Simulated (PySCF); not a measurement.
# C2H6F2Si2: core binding energies at several levels of theory

Aim: compute the core binding energies of C2H6F2Si2 (`FC1(F)[SiH2]C[SiH2]1`) at several levels, and see how far they spread and what each costs.

The runs use PySCF 2.14.0, with density-fitted response routines of our own; the level of theory stands in each step. All values are computed, except where a source is named. Atoms are numbered from 0 throughout.

## 1. Starting geometry

12 atoms, charge 0, multiplicity 1; geometry from: PBE0-D3(BJ)/def2-SVP.

Bonds of the start (Å): F0–C1 1.36, C1–F2 1.36, C1–Si3 1.95, Si3–C4 1.90, C4–Si5 1.90, Si5–C1 1.95, Si3–H6 1.49, Si3–H7 1.49, C4–H8 1.10, C4–H9 1.10, Si5–H10 1.49, Si5–H11 1.49.

## 2. Core holes by ΔSCF: SCAN, X2C

The job: settings as JSON, then the geometry in Å.

```
{"job": {"kind": "xps"}, "charge": 0, "multiplicity": 1}
F      1.654808     0.506091     1.659494
C      1.271347     0.254240     0.375292
F      2.380397     0.317555    -0.409159
Si    -0.249498     1.323496    -0.222143
C     -1.295322    -0.261107    -0.354198
Si     0.176735    -1.349757     0.165786
H     -0.725454     2.293516     0.808192
H     -0.010037     2.006972    -1.527835
H     -1.673187    -0.472857    -1.365860
H     -2.147458    -0.294623     0.341410
H     -0.019586    -2.104546     1.438913
H      0.671626    -2.253078    -0.915305
```

Method: delta-SCF UKS SCAN, pcX-2 on the ionised atom, pcseg-1 elsewhere, spin-free X2C.

Started as:

```bash
$ OMP_NUM_THREADS=1 python probes_run.py task.json out
```

This one command runs all jobs of the session in turn.

Standard output:

```text
ground state, core basis on atom 0 (F), 153 functions
  cycle   1  E = -859.56585995  |g| = 7.41e-01
  cycle   2  E = -859.38371421  |g| = 1.26e+00
  cycle   3  E = -859.66117072  |g| = 1.14e-01
  cycle   4  E = -859.66292745  |g| = 6.15e-02
  cycle   5  E = -859.66380910  |g| = 9.92e-03
  cycle   6  E = -859.66382138  |g| = 6.70e-03
  cycle   7  E = -859.66382711  |g| = 1.17e-03
  cycle   8  E = -859.66383155  |g| = 5.28e-04
  cycle   9  E = -859.66383298  |g| = 1.02e-04
  E(ground) = -859.72473337 Eh
hole in F 1s of atom 0
  cycle   1  E = -833.30308399  |g| = 2.58e+00
  cycle   2  E = -832.96011107  |g| = 2.29e+00
  cycle   3  E = -834.04622847  |g| = 6.19e-01
  cycle   4  E = -834.10610026  |g| = 5.11e-01
  cycle   5  E = -834.20290119  |g| = 7.22e-02
  cycle   6  E = -834.20411908  |g| = 4.37e-02
  cycle   7  E = -834.20502388  |g| = 7.50e-03
  cycle   8  E = -834.20505166  |g| = 2.48e-03
  cycle   9  E = -834.20505583  |g| = 8.46e-04
  cycle  10  E = -834.20505660  |g| = 3.14e-04
  E(ion) = -834.27246188 Eh   <S^2> = 0.7574   hole on atom = 1.000   binding energy = 692.592 eV
ground state, core basis on atom 1 (C), 153 functions
  cycle   1  E = -859.62800142  |g| = 9.69e-02
  cycle   2  E = -859.62579072  |g| = 1.41e-01
  cycle   3  E = -859.62889168  |g| = 2.11e-02
  cycle   4  E = -859.62895038  |g| = 9.26e-03
  cycle   5  E = -859.62897171  |g| = 1.05e-03
  cycle   6  E = -859.62897063  |g| = 4.30e-04
  E(ground) = -859.68713432 Eh
hole in C 1s of atom 1
  cycle   1  E = -848.24767459  |g| = 1.51e+00
  cycle   2  E = -843.25296355  |g| = 3.15e+00
  cycle   3  E = -848.46584955  |g| = 8.59e-01
  cycle   4  E = -848.72461623  |g| = 5.34e-01
  cycle   5  E = -848.81978108  |g| = 1.63e-01
  cycle   6  E = -848.82786159  |g| = 4.83e-02
  cycle   7  E = -848.82890438  |g| = 1.58e-02
  cycle   8  E = -848.82899905  |g| = 9.98e-03
  cycle   9  E = -848.82903503  |g| = 2.46e-03
  cycle  10  E = -848.82904106  |g| = 8.62e-04
  cycle  11  E = -848.82904163  |g| = 3.22e-04
  E(ion) = -848.88925025 Eh   <S^2> = 0.7750   hole on atom = 1.000   binding energy = 293.825 eV
ground state, core basis on atom 3 (Si), 164 functions
  cycle   1  E = -859.71315751  |g| = 2.86e-01
  cycle   2  E = -859.71320816  |g| = 3.62e-02
  cycle   3  E = -859.71310525  |g| = 3.62e-02
  cycle   4  E = -859.71330465  |g| = 1.16e-02
  cycle   5  E = -859.71333222  |g| = 1.32e-03
  cycle   6  E = -859.71333150  |g| = 2.72e-04
  E(ground) = -859.73140083 Eh
hole in Si 1s of atom 3
  cycle   1  E = -790.77522651  |g| = 4.35e+00
  cycle   2  E = -790.70527482  |g| = 2.22e+00
  cycle   3  E = -791.34255887  |g| = 9.27e-01
  cycle   4  E = -791.78830379  |g| = 3.73e-01
  cycle   5  E = -791.83147124  |g| = 1.61e-01
  cycle   6  E = -791.84081730  |g| = 3.83e-02
  cycle   7  E = -791.84131102  |g| = 2.07e-02
  cycle   8  E = -791.84154936  |g| = 4.09e-03
  cycle   9  E = -791.84155812  |g| = 6.80e-04
  cycle  10  E = -791.84155972  |g| = 3.28e-04
  E(ion) = -791.86826598 Eh   <S^2> = 0.7528   hole on atom = 1.000   binding energy = 1846.650 eV
hole in Si 2p of atom 3
  cycle   1  E = -855.43391889  |g| = 1.24e+00
  cycle   2  E = -855.15444143  |g| = 1.22e+00
  cycle   3  E = -855.69060909  |g| = 3.79e-01
  cycle   4  E = -855.75849843  |g| = 1.31e-01
  cycle   5  E = -855.76228285  |g| = 5.84e-02
  cycle   6  E = -855.76388761  |g| = 1.49e-02
  cycle   7  E = -855.76399018  |g| = 5.45e-03
  cycle   8  E = -855.76400815  |g| = 1.08e-03
  cycle   9  E = -855.76400945  |g| = 6.23e-04
  cycle  10  E = -855.76400868  |g| = 4.66e-04
  E(ion) = -855.79433899 Eh   <S^2> = 0.7534   hole on atom = 1.002   binding energy = 107.133 eV
  2p3/2 = 106.916 eV   2p1/2 = 107.539 eV
ground state, core basis on atom 4 (C), 153 functions
  cycle   1  E = -859.61997100  |g| = 6.08e-02
  cycle   2  E = -859.61993896  |g| = 2.71e-02
  cycle   3  E = -859.62003923  |g| = 2.04e-02
  cycle   4  E = -859.62014971  |g| = 4.57e-03
  cycle   5  E = -859.62015734  |g| = 4.58e-04
  E(ground) = -859.67922465 Eh
hole in C 1s of atom 4
  cycle   1  E = -848.37344623  |g| = 1.51e+00
  cycle   2  E = -847.61852189  |g| = 1.85e+00
  cycle   3  E = -848.90768315  |g| = 3.45e-01
  cycle   4  E = -848.95015755  |g| = 1.50e-01
  cycle   5  E = -848.95783157  |g| = 5.81e-02
  cycle   6  E = -848.95891213  |g| = 1.41e-02
  cycle   7  E = -848.95896186  |g| = 8.95e-03
  cycle   8  E = -848.95900310  |g| = 1.82e-03
  cycle   9  E = -848.95900485  |g| = 9.02e-04
  cycle  10  E = -848.95900526  |g| = 7.43e-04
  cycle  11  E = -848.95900623  |g| = 1.48e-04
  E(ion) = -849.01787385 Eh   <S^2> = 0.7690   hole on atom = 1.000   binding energy = 290.110 eV
```

It took 34 s on 1 thread of Arm Neoverse V1, shared host; peak memory 0.54 GiB.

Binding energies by hole, beside the orbital energy of the ground state; the difference holds orbital relaxation and, for a density functional, its self-interaction error:

```
       hole  stands for                                          environment  ΔSCF (eV; 2p as the shell's mean)  −ε (eV)   ⟨S²⟩
  F1s on F0      F0, F2                              fluorine of a CF2 group                             692.59    666.9  0.757
  C1s on C1          C1  fully substituted sp3 carbon bonded to 2 F and 2 Si                             293.83    277.3  0.775
Si1s on Si3    Si3, Si5     silicon bonded to 2 C, 2 H, in a 4-membered ring                            1846.65   1793.7  0.753
Si2p on Si3    Si3, Si5     silicon bonded to 2 C, 2 H, in a 4-membered ring                             107.12     96.5  0.753
  C1s on C4          C4                               sp3 CH2 bonded to 2 Si                             290.11    273.7  0.769
```

Each hole run stands for the others of its class of like atoms.

With the spin-orbit splitting: Si3 2p3/2 106.92, 2p1/2 107.54 eV. The table gives each 2p level as the mean over the whole 2p shell (two parts 2p3/2, one part 2p1/2), which differs a little from the single hole in the log.

## 3. Core-electron binding energies: B3LYP, X2C

Settings changed since step 2:

```diff
@@ -1,2 +1,2 @@
-{"job": {"kind": "xps"}, "charge": 0, "multiplicity": 1}
+{"job": {"kind": "xps", "xc": "B3LYP"}, "charge": 0, "multiplicity": 1}
 F      1.654808     0.506091     1.659494
```

Method: delta-SCF UKS B3LYP, pcX-2 on the ionised atom, pcseg-1 elsewhere, spin-free X2C.

Standard output:

```text
ground state, core basis on atom 0 (F), 153 functions
  cycle   1  E = -859.70630327  |g| = 7.11e-01
  cycle   2  E = -859.58115840  |g| = 1.12e+00
  cycle   3  E = -859.79521020  |g| = 7.06e-02
  cycle   4  E = -859.79584897  |g| = 4.27e-02
  cycle   5  E = -859.79627189  |g| = 5.77e-03
  cycle   6  E = -859.79627805  |g| = 3.05e-03
  cycle   7  E = -859.79627986  |g| = 3.40e-04
  E(ground) = -859.79639026 Eh
hole in F 1s of atom 0
  cycle   1  E = -833.44636583  |g| = 2.60e+00
  cycle   2  E = -833.30434318  |g| = 2.21e+00
  cycle   3  E = -834.28437188  |g| = 4.52e-01
  cycle   4  E = -834.30432981  |g| = 3.80e-01
  cycle   5  E = -834.35623143  |g| = 3.61e-02
  cycle   6  E = -834.35656142  |g| = 1.89e-02
  cycle   7  E = -834.35673085  |g| = 3.61e-03
  cycle   8  E = -834.35673791  |g| = 8.32e-04
  cycle   9  E = -834.35673809  |g| = 2.84e-04
  E(ion) = -834.35667522 Eh   <S^2> = 0.7551   hole on atom = 1.000   binding energy = 692.250 eV
ground state, core basis on atom 1 (C), 153 functions
  cycle   1  E = -859.75433482  |g| = 7.51e-02
  cycle   2  E = -859.75320380  |g| = 1.04e-01
  cycle   3  E = -859.75500128  |g| = 1.02e-02
  cycle   4  E = -859.75501921  |g| = 1.53e-03
  cycle   5  E = -859.75502029  |g| = 4.44e-04
  E(ground) = -859.75471550 Eh
hole in C 1s of atom 1
  cycle   1  E = -848.38177174  |g| = 1.51e+00
  cycle   2  E = -845.23020333  |g| = 2.74e+00
  cycle   3  E = -848.74905740  |g| = 6.30e-01
  cycle   4  E = -848.90921099  |g| = 3.31e-01
  cycle   5  E = -848.95281070  |g| = 1.15e-01
  cycle   6  E = -848.95775163  |g| = 2.15e-02
  cycle   7  E = -848.95792064  |g| = 6.41e-03
  cycle   8  E = -848.95794257  |g| = 2.28e-03
  cycle   9  E = -848.95794410  |g| = 1.27e-03
  cycle  10  E = -848.95794498  |g| = 4.72e-04
  E(ion) = -848.95764007 Eh   <S^2> = 0.7628   hole on atom = 1.000   binding energy = 293.803 eV
ground state, core basis on atom 3 (Si), 164 functions
  cycle   1  E = -859.81261839  |g| = 1.66e-01
  cycle   2  E = -859.81251367  |g| = 5.33e-02
  cycle   3  E = -859.81250010  |g| = 4.75e-02
  cycle   4  E = -859.81297126  |g| = 9.55e-03
  cycle   5  E = -859.81298938  |g| = 1.59e-03
  cycle   6  E = -859.81298916  |g| = 2.20e-04
  E(ground) = -859.81338452 Eh
hole in Si 1s of atom 3
  cycle   1  E = -790.91318464  |g| = 4.39e+00
  cycle   2  E = -791.11009888  |g| = 2.09e+00
  cycle   3  E = -791.71816902  |g| = 7.24e-01
  cycle   4  E = -791.96275935  |g| = 2.89e-01
  cycle   5  E = -791.99518807  |g| = 9.88e-02
  cycle   6  E = -791.99865818  |g| = 1.87e-02
  cycle   7  E = -791.99878372  |g| = 9.26e-03
  cycle   8  E = -791.99882866  |g| = 7.15e-04
  cycle   9  E = -791.99882948  |g| = 2.79e-04
  E(ion) = -791.99927647 Eh   <S^2> = 0.7520   hole on atom = 1.000   binding energy = 1845.316 eV
hole in Si 2p of atom 3
  cycle   1  E = -855.54150468  |g| = 1.23e+00
  cycle   2  E = -855.45510103  |g| = 1.08e+00
  cycle   3  E = -855.84460254  |g| = 2.51e-01
  cycle   4  E = -855.87344195  |g| = 9.51e-02
  cycle   5  E = -855.87587292  |g| = 3.59e-02
  cycle   6  E = -855.87645205  |g| = 7.74e-03
  cycle   7  E = -855.87648171  |g| = 1.36e-03
  cycle   8  E = -855.87648241  |g| = 4.74e-04
  E(ion) = -855.87692603 Eh   <S^2> = 0.7532   hole on atom = 1.002   binding energy = 107.116 eV
  2p3/2 = 106.902 eV   2p1/2 = 107.521 eV
ground state, core basis on atom 4 (C), 153 functions
  cycle   1  E = -859.74677640  |g| = 4.36e-02
  cycle   2  E = -859.74675238  |g| = 2.03e-02
  cycle   3  E = -859.74680225  |g| = 1.60e-02
  cycle   4  E = -859.74686936  |g| = 2.52e-03
  cycle   5  E = -859.74687282  |g| = 1.60e-04
  E(ground) = -859.74708348 Eh
hole in C 1s of atom 4
  cycle   1  E = -848.50741151  |g| = 1.52e+00
  cycle   2  E = -847.90425937  |g| = 1.79e+00
  cycle   3  E = -849.05403918  |g| = 2.70e-01
  cycle   4  E = -849.08254522  |g| = 8.21e-02
  cycle   5  E = -849.08501055  |g| = 2.97e-02
  cycle   6  E = -849.08533792  |g| = 5.07e-03
  cycle   7  E = -849.08534623  |g| = 2.87e-03
  cycle   8  E = -849.08535153  |g| = 7.25e-04
  cycle   9  E = -849.08535208  |g| = 2.99e-04
  E(ion) = -849.08559032 Eh   <S^2> = 0.7603   hole on atom = 1.000   binding energy = 290.114 eV
```

Run time: 44 s. Hardware: 1 thread of Arm Neoverse V1, shared host; peak memory 0.71 GiB.

Binding energies by hole, beside the orbital energy of the ground state; the difference holds orbital relaxation and, for a density functional, its self-interaction error:

```
       hole  stands for                                          environment  ΔSCF (eV; 2p as the shell's mean)  −ε (eV)   ⟨S²⟩
  F1s on F0      F0, F2                              fluorine of a CF2 group                             692.25    672.3  0.755
  C1s on C1          C1  fully substituted sp3 carbon bonded to 2 F and 2 Si                             293.80    280.6  0.763
Si1s on Si3    Si3, Si5     silicon bonded to 2 C, 2 H, in a 4-membered ring                            1845.32   1803.2  0.752
Si2p on Si3    Si3, Si5     silicon bonded to 2 C, 2 H, in a 4-membered ring                             107.11     99.1  0.753
  C1s on C4          C4                               sp3 CH2 bonded to 2 Si                             290.11    276.9  0.760
```

Each hole run stands for the others of its class of like atoms.

With the spin-orbit splitting: Si3 2p3/2 106.90, 2p1/2 107.52 eV. The table gives each 2p level as the mean over the whole 2p shell (two parts 2p3/2, one part 2p1/2), which differs a little from the single hole in the log.

## 4. Core-electron binding energies: PBE0, X2C

Settings changed since step 3:

```diff
@@ -1,2 +1,2 @@
-{"job": {"kind": "xps", "xc": "B3LYP"}, "charge": 0, "multiplicity": 1}
+{"job": {"kind": "xps", "xc": "PBE0"}, "charge": 0, "multiplicity": 1}
 F      1.654808     0.506091     1.659494
```

Level: delta-SCF UKS PBE0, pcX-2 on the ionised atom, pcseg-1 elsewhere, spin-free X2C.

Standard output:

```text
ground state, core basis on atom 0 (F), 153 functions
  cycle   1  E = -859.14122012  |g| = 6.58e-01
  cycle   2  E = -859.05650192  |g| = 9.80e-01
  cycle   3  E = -859.21832700  |g| = 5.55e-02
  cycle   4  E = -859.21872925  |g| = 3.38e-02
  cycle   5  E = -859.21900209  |g| = 4.99e-03
  cycle   6  E = -859.21900610  |g| = 2.19e-03
  cycle   7  E = -859.21900760  |g| = 3.21e-04
  E(ground) = -859.21925041 Eh
hole in F 1s of atom 0
  cycle   1  E = -832.88674921  |g| = 2.60e+00
  cycle   2  E = -832.86438200  |g| = 2.10e+00
  cycle   3  E = -833.74389295  |g| = 4.04e-01
  cycle   4  E = -833.76276410  |g| = 3.22e-01
  cycle   5  E = -833.80002598  |g| = 2.96e-02
  cycle   6  E = -833.80026722  |g| = 1.38e-02
  cycle   7  E = -833.80036016  |g| = 2.90e-03
  cycle   8  E = -833.80036562  |g| = 6.95e-04
  cycle   9  E = -833.80036515  |g| = 2.12e-04
  E(ion) = -833.80040192 Eh   <S^2> = 0.7558   hole on atom = 1.000   binding energy = 691.682 eV
ground state, core basis on atom 1 (C), 153 functions
  cycle   1  E = -859.17782584  |g| = 9.44e-02
  cycle   2  E = -859.17660333  |g| = 1.14e-01
  cycle   3  E = -859.17872064  |g| = 1.58e-02
  cycle   4  E = -859.17876162  |g| = 2.10e-03
  cycle   5  E = -859.17876254  |g| = 4.32e-04
  E(ground) = -859.17857030 Eh
hole in C 1s of atom 1
  cycle   1  E = -847.82289432  |g| = 1.51e+00
  cycle   2  E = -846.01201559  |g| = 2.38e+00
  cycle   3  E = -848.30242931  |g| = 4.34e-01
  cycle   4  E = -848.37791772  |g| = 1.94e-01
  cycle   5  E = -848.39610551  |g| = 7.25e-02
  cycle   6  E = -848.39863092  |g| = 1.06e-02
  cycle   7  E = -848.39867801  |g| = 7.06e-03
  cycle   8  E = -848.39870559  |g| = 1.82e-03
  cycle   9  E = -848.39870907  |g| = 1.55e-03
  cycle  10  E = -848.39871036  |g| = 5.07e-04
  cycle  11  E = -848.39871105  |g| = 1.14e-04
  E(ion) = -848.39844896 Eh   <S^2> = 0.7681   hole on atom = 1.000   binding energy = 293.342 eV
ground state, core basis on atom 3 (Si), 164 functions
  cycle   1  E = -859.23442132  |g| = 2.10e-01
  cycle   2  E = -859.23432970  |g| = 4.61e-02
  cycle   3  E = -859.23420615  |g| = 4.90e-02
  cycle   4  E = -859.23473909  |g| = 6.80e-03
  cycle   5  E = -859.23474707  |g| = 1.18e-03
  cycle   6  E = -859.23474679  |g| = 1.53e-04
  E(ground) = -859.23515458 Eh
hole in Si 1s of atom 3
  cycle   1  E = -790.36616289  |g| = 4.39e+00
  cycle   2  E = -790.70714862  |g| = 1.94e+00
  cycle   3  E = -791.24094135  |g| = 6.31e-01
  cycle   4  E = -791.42576974  |g| = 2.42e-01
  cycle   5  E = -791.44894951  |g| = 7.72e-02
  cycle   6  E = -791.45107506  |g| = 1.40e-02
  cycle   7  E = -791.45114969  |g| = 6.51e-03
  cycle   8  E = -791.45117215  |g| = 5.89e-04
  cycle   9  E = -791.45117214  |g| = 2.54e-04
  E(ion) = -791.45164014 Eh   <S^2> = 0.7522   hole on atom = 1.000   binding energy = 1844.483 eV
hole in Si 2p of atom 3
  cycle   1  E = -854.97641853  |g| = 1.23e+00
  cycle   2  E = -854.96022375  |g| = 9.91e-01
  cycle   3  E = -855.28527331  |g| = 2.22e-01
  cycle   4  E = -855.30803459  |g| = 8.07e-02
  cycle   5  E = -855.30982746  |g| = 3.01e-02
  cycle   6  E = -855.31022929  |g| = 6.02e-03
  cycle   7  E = -855.31024823  |g| = 1.30e-03
  cycle   8  E = -855.31024962  |g| = 4.86e-04
  E(ion) = -855.31071241 Eh   <S^2> = 0.7540   hole on atom = 1.002   binding energy = 106.790 eV
  2p3/2 = 106.577 eV   2p1/2 = 107.192 eV
ground state, core basis on atom 4 (C), 153 functions
  cycle   1  E = -859.16927804  |g| = 5.84e-02
  cycle   2  E = -859.16927407  |g| = 1.57e-02
  cycle   3  E = -859.16926826  |g| = 1.65e-02
  cycle   4  E = -859.16934154  |g| = 1.61e-03
  cycle   5  E = -859.16934143  |g| = 1.19e-04
  E(ground) = -859.16962101 Eh
hole in C 1s of atom 4
  cycle   1  E = -847.94626119  |g| = 1.52e+00
  cycle   2  E = -847.48381990  |g| = 1.67e+00
  cycle   3  E = -848.49533448  |g| = 2.59e-01
  cycle   4  E = -848.52234156  |g| = 6.99e-02
  cycle   5  E = -848.52417403  |g| = 2.51e-02
  cycle   6  E = -848.52441381  |g| = 4.48e-03
  cycle   7  E = -848.52442254  |g| = 2.74e-03
  cycle   8  E = -848.52442727  |g| = 8.02e-04
  cycle   9  E = -848.52442798  |g| = 2.95e-04
  E(ion) = -848.52473936 Eh   <S^2> = 0.7638   hole on atom = 1.000   binding energy = 289.662 eV
```

It took 44 s on 1 thread of Arm Neoverse V1, shared host; peak memory 0.78 GiB.

Binding energies by hole, beside the orbital energy of the ground state; the difference holds orbital relaxation and, for a density functional, its self-interaction error:

```
       hole  stands for                                          environment  ΔSCF (eV; 2p as the shell's mean)  −ε (eV)   ⟨S²⟩
  F1s on F0      F0, F2                              fluorine of a CF2 group                             691.68    674.8  0.756
  C1s on C1          C1  fully substituted sp3 carbon bonded to 2 F and 2 Si                             293.34    282.0  0.768
Si1s on Si3    Si3, Si5     silicon bonded to 2 C, 2 H, in a 4-membered ring                            1844.48   1807.0  0.752
Si2p on Si3    Si3, Si5     silicon bonded to 2 C, 2 H, in a 4-membered ring                             106.78     99.9  0.754
  C1s on C4          C4                               sp3 CH2 bonded to 2 Si                             289.66    278.4  0.764
```

Each hole run stands for the others of its class of like atoms.

With the spin-orbit splitting: Si3 2p3/2 106.58, 2p1/2 107.19 eV. The table gives each 2p level as the mean over the whole 2p shell (two parts 2p3/2, one part 2p1/2), which differs a little from the single hole in the log.

(Continued in part 2 of 3.)
